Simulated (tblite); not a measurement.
# C5H9F3Ge: the cost of one run

Programs: tblite 0.8.0 and PySCF 2.14.0, with density-fitted response routines of our own. Each step states its level of theory. These are calculated values for one molecule, in the gas phase or a continuum, unless marked as measured. Atoms are numbered from 0 throughout.

### 1 The molecule as given

18 atoms, charge 0, multiplicity 1; geometry from: force field or distance geometry start.

Bonds of the start (Å): F0–C1 1.36, C1–F2 1.39, C1–F3 1.38, C1–C4 1.50, C4–C5 1.50, C5–C6 1.51, C6–Ge7 1.94, Ge7–C8 1.93, C8–C5 1.53, C4–H9 1.13, C4–H10 1.12, C5–H11 1.13, C6–H12 1.11, C6–H13 1.09, Ge7–H14 1.55, Ge7–H15 1.53, C8–H16 1.10, C8–H17 1.11.

### 2 Geometry optimisation with GFN2-xTB

What the job is given:

```
{"job": {"kind": "relax", "xc": "GFN2-xTB", "basis": "xTB"}, "charge": 0, "multiplicity": 1}
F     -1.802300    -0.375000    -2.177300
C     -2.253300    -0.356100    -0.891200
F     -3.390500     0.432300    -0.830300
F     -2.655700    -1.605000    -0.463400
C     -1.277100     0.274700     0.058800
C      0.069300    -0.376200     0.114600
C      0.825100    -0.412200    -1.192700
Ge     2.436100     0.329600    -0.396800
C      1.026700     0.499200     0.918000
H     -1.115600     1.324900    -0.324900
H     -1.764400     0.359700     1.059900
H      0.033200    -1.408300     0.567000
H      1.028700    -1.445100    -1.556800
H      0.411000     0.191500    -2.004300
H      2.939600     1.643800    -1.038300
H      3.545200    -0.661500    -0.022000
H      1.277400     0.052100     1.893900
H      0.657900     1.538000     1.009400
```

Launch:

```console
OMP_NUM_THREADS=1 python probes_run.py task.json out
```

The driver reads the jobs from task.json and runs them one after another.

**Question.** How long does this first job take on 1 thread of Arm Neoverse N1, shared host, and how much memory does it need?

About 1.3 s, with a peak of 0.18 GiB.
